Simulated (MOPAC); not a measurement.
**CH5BN2 (SMILES B1NCN1): PM6-D3 (COSMO toluene)**

What is the energy change on altering one bond length of CH5BN2 at PM6-D3 (COSMO toluene)? 

The results are computed with MOPAC 23.2.5.

6 further runs of the same task are left out: 2 that didn't finish, 4 set aside as unsound or not needed.

### 1 The system as given

The species is CH5BN2 (9 atoms), meant as a singlet with charge 0. As SMILES, `B1NCN1`. The shape is that of a PBE0-D4/def2-TZVP optimisation.

Bond lengths: B1–N2 1.430 Å, N2–C3 1.458 Å, B1–N4 1.430 Å, C3–N4 1.458 Å, B1–H5 1.191 Å, N2–H6 1.003 Å, C3–H7 1.097 Å, C3–H8 1.097 Å, N4–H9 1.003 Å. Some angles: B1–N2–C3 88.7°, N2–B1–N4 92.5°, N2–C3–N4 90.2°, B1–N4–C3 88.7°, B1–N2–H6 135.4°, C3–N2–H6 124.3°, N2–B1–H5 133.7°, N4–B1–H5 133.8°, N2–C3–H7 113.7°, N2–C3–H8 114.4°.

### 2 The charge distribution at PM6-D3 (COSMO toluene)

The input, mol.xyz:

```xyz
9
CH5BN2
B     -0.538100     0.903800    -0.424200
N      0.763900     0.350100    -0.630900
C      0.430100    -0.702400     0.322000
N     -0.891500    -0.116200     0.513500
H     -1.109600     1.851900    -0.864600
H      1.686500     0.722000    -0.761500
H      0.420000    -1.707100    -0.117100
H      1.046900    -0.704100     1.228600
H     -1.719800    -0.644400     0.717000
```

The input, ch5bn2.mop:

```
PM6-D3 PRECISE PL DAMP=0.5 DENSITY CHARGE=0 ITRY=100 EPS=2.37 1SCF LOCALIZE THREADS=1 AUX(PRECISION=6)
CH5BN2

B  -0.53810 1  0.90380 1 -0.42420 1
N   0.76390 1  0.35010 1 -0.63090 1
C   0.43010 1 -0.70240 1  0.32200 1
N  -0.89150 1 -0.11620 1  0.51350 1
H  -1.10960 1  1.85190 1 -0.86460 1
H   1.68650 1  0.72200 1 -0.76150 1
H   0.42000 1 -1.70710 1 -0.11710 1
H   1.04690 1 -0.70410 1  1.22860 1
H  -1.71980 1 -0.64440 1  0.71700 1
```

The run is started by

```bash
$ obabel mol.xyz -omop -xk "PM6-D3 PRECISE PL DAMP=0.5 DENSITY CHARGE=0 ITRY=100 EPS=2.37 1SCF LOCALIZE THREADS=1 AUX(PRECISION=6)" -O ch5bn2.mop
$ mopac ch5bn2.mop
```

ch5bn2.out:

```text
MOPAC v23.2.5
PM6-D3 CALCULATION RESULTS
[...]
           Empirical Formula: C H5 N2 B  =     9 atoms
      MOLECULAR POINT GROUP   :   C2
[...]
     SCF FIELD WAS ACHIEVED
[...]
          FINAL HEAT OF FORMATION =         -3.17121 KCAL/MOL =     -13.26835 KJ/MOL
          VAN DER WAALS AREA      =         93.00 SQUARE ANGSTROMS
          DIELECTRIC ENERGY       =         -0.11479 EV
          COSMO AREA              =         93.00 SQUARE ANGSTROMS
          COSMO VOLUME            =         76.10 CUBIC ANGSTROMS
          IONIZATION POTENTIAL    =          9.607331 EV
          HOMO LUMO ENERGIES (EV) =         -9.607  1.514
          NO. OF FILLED LEVELS    =         11
          MOLECULAR WEIGHT        =         55.8739         POINT GROUP:  C2
[...]
                             CARTESIAN COORDINATES
   1    B       -0.538100000     0.903800000    -0.424200000
   2    N        0.763900000     0.350100000    -0.630900000
   3    C        0.430100000    -0.702400000     0.322000000
   4    N       -0.891500000    -0.116200000     0.513500000
   5    H       -1.109600000     1.851900000    -0.864600000
   6    H        1.686500000     0.722000000    -0.761500000
   7    H        0.420000000    -1.707100000    -0.117100000
   8    H        1.046900000    -0.704100000     1.228600000
   9    H       -1.719800000    -0.644400000     0.717000000
           Empirical Formula: C H5 N2 B  =     9 atoms
      MOLECULAR POINT GROUP   :   C2
[...]
              NET ATOMIC CHARGES AND DIPOLE CONTRIBUTIONS
  ATOM NO.   TYPE          CHARGE      No. of ELECS.   s-Pop       p-Pop
    1          B           0.007563        2.9924     1.04785     1.94459
    2          N          -0.462792        5.4628     1.51719     3.94560
    3          C           0.006045        3.9940     1.08706     2.90689
    4          N          -0.462827        5.4628     1.51713     3.94570
    5          H           0.108183        0.8918     0.89182
    6          H           0.267496        0.7325     0.73250
    7          H           0.134458        0.8655     0.86554
    8          H           0.134370        0.8656     0.86563
    9          H           0.267504        0.7325     0.73250
 DIPOLE           X         Y         Z       TOTAL
 POINT-CHG.     0.604    -1.002     0.466     1.260
 HYBRID         0.302    -0.501     0.233     0.630
 SUM            0.907    -1.504     0.699     1.890
[...]
 * JOB ENDED NORMALLY *
[...]
```

Wall time 0.06 s (1 thread of Intel Xeon Platinum 8259CL at 2.50GHz (Skylake/Cascade Lake), shared host).

Atomic charges (e):

| atom | program's own |
| --- | --- |
| B1 | +0.008 |
| N2 | -0.463 |
| C3 | +0.006 |
| N4 | -0.463 |
| H5 | +0.108 |
| H6 | +0.267 |
| H7 | +0.134 |
| H8 | +0.134 |
| H9 | +0.268 |

### 3 The distorted shape

The input, mol.xyz:

```xyz
9
CH5BN2
B     -0.630728     0.866462    -0.411088
N      0.671272     0.312762    -0.617788
C      0.337472    -0.739738     0.335112
N     -0.984128    -0.153538     0.526612
H     -1.202228     1.814562    -0.851488
H      1.686500     0.722000    -0.761500
H      0.327372    -1.744438    -0.103988
H      0.954272    -0.741438     1.241712
H     -1.812428    -0.681738     0.730112
```

The input, job.mop:

```
DAMP=0.5 ITRY=100 LOCALIZE DENSITY PL 1SCF EPS=2.37 PRECISE PM6-D3 AUX(PRECISION=6) T=10M THREADS=1
CH5BN2

B  -0.63073 1  0.86646 1 -0.41109 1
N   0.67127 1  0.31276 1 -0.61779 1
C   0.33747 1 -0.73974 1  0.33511 1
N  -0.98413 1 -0.15354 1  0.52661 1
H  -1.20223 1  1.81456 1 -0.85149 1
H   1.68650 1  0.72200 1 -0.76150 1
H   0.32737 1 -1.74444 1 -0.10399 1
H   0.95427 1 -0.74144 1  1.24171 1
H  -1.81243 1 -0.68174 1  0.73011 1
```

The run is started by

```bash
$ obabel mol.xyz -omop -xk "DAMP=0.5 ITRY=100 LOCALIZE DENSITY PL 1SCF EPS=2.37 PRECISE PM6-D3 AUX(PRECISION=6) T=10M THREADS=1" -O job.mop
$ mopac job.mop
```

job.out:

```text
MOPAC v23.2.5
PM6-D3 CALCULATION RESULTS
[...]
           Empirical Formula: C H5 N2 B  =     9 atoms
      MOLECULAR POINT GROUP   :   C2
[...]
     SCF FIELD WAS ACHIEVED
[...]
          FINAL HEAT OF FORMATION =          0.08163 KCAL/MOL =       0.34154 KJ/MOL
          VAN DER WAALS AREA      =         94.03 SQUARE ANGSTROMS
          DIELECTRIC ENERGY       =         -0.12669 EV
          COSMO AREA              =         94.03 SQUARE ANGSTROMS
          COSMO VOLUME            =         76.94 CUBIC ANGSTROMS
          IONIZATION POTENTIAL    =          9.562255 EV
          HOMO LUMO ENERGIES (EV) =         -9.562  1.531
          NO. OF FILLED LEVELS    =         11
          MOLECULAR WEIGHT        =         55.8739         POINT GROUP:  C2
[...]
                             CARTESIAN COORDINATES
   1    B       -0.630730000     0.866460000    -0.411090000
   2    N        0.671270000     0.312760000    -0.617790000
   3    C        0.337470000    -0.739740000     0.335110000
   4    N       -0.984130000    -0.153540000     0.526610000
   5    H       -1.202230000     1.814560000    -0.851490000
   6    H        1.686500000     0.722000000    -0.761500000
   7    H        0.327370000    -1.744440000    -0.103990000
   8    H        0.954270000    -0.741440000     1.241710000
   9    H       -1.812430000    -0.681740000     0.730110000
           Empirical Formula: C H5 N2 B  =     9 atoms
      MOLECULAR POINT GROUP   :   C2
[...]
              NET ATOMIC CHARGES AND DIPOLE CONTRIBUTIONS
  ATOM NO.   TYPE          CHARGE      No. of ELECS.   s-Pop       p-Pop
    1          B           0.010767        2.9892     1.04718     1.94205
    2          N          -0.493251        5.4933     1.54489     3.94836
    3          C           0.013413        3.9866     1.08643     2.90015
    4          N          -0.464336        5.4643     1.51776     3.94658
    5          H           0.107330        0.8927     0.89267
    6          H           0.294201        0.7058     0.70580
    7          H           0.132640        0.8674     0.86736
    8          H           0.132447        0.8676     0.86755
    9          H           0.266791        0.7332     0.73321
 DIPOLE           X         Y         Z       TOTAL
 POINT-CHG.     0.850    -0.902     0.434     1.313
 HYBRID         0.244    -0.520     0.244     0.624
 SUM            1.094    -1.423     0.678     1.918
[...]
 * JOB ENDED NORMALLY *
[...]
```

Wall time 0.06 s (1 thread of Intel Xeon Platinum 8259CL at 2.50GHz (Skylake/Cascade Lake), shared host).

Atomic charges (e):

| atom | program's own |
| --- | --- |
| B1 | +0.011 |
| N2 | -0.493 |
| C3 | +0.013 |
| N4 | -0.464 |
| H5 | +0.107 |
| H6 | +0.294 |
| H7 | +0.133 |
| H8 | +0.132 |
| H9 | +0.267 |

### 4 Outcome

Level: PM6-D3 (COSMO toluene).

```
                                                         quantity          value
                                       first shape: dipole moment         1.89 D
                                         first shape: HOMO energy       -9.61 eV
                                         first shape: LUMO energy        1.51 eV
                                       first shape: HOMO–LUMO gap       11.12 eV
                                   first shape: heat of formation  -3.2 kcal/mol
                                   distorted shape: dipole moment         1.92 D
                                     distorted shape: HOMO energy       -9.56 eV
                                     distorted shape: LUMO energy        1.53 eV
                                   distorted shape: HOMO–LUMO gap       11.09 eV
                               distorted shape: heat of formation   0.1 kcal/mol
energy change with the N2–H6 bond stretched from 1.003 to 1.104 Å       0.141 eV
```

**Reading.** With the N2–H6 bond stretched from 1.003 to 1.104 Å the energy rises by 0.14 eV (3.3 kcal/mol). The first shape isn't relaxed at this level, so the change isn't measured from a minimum.
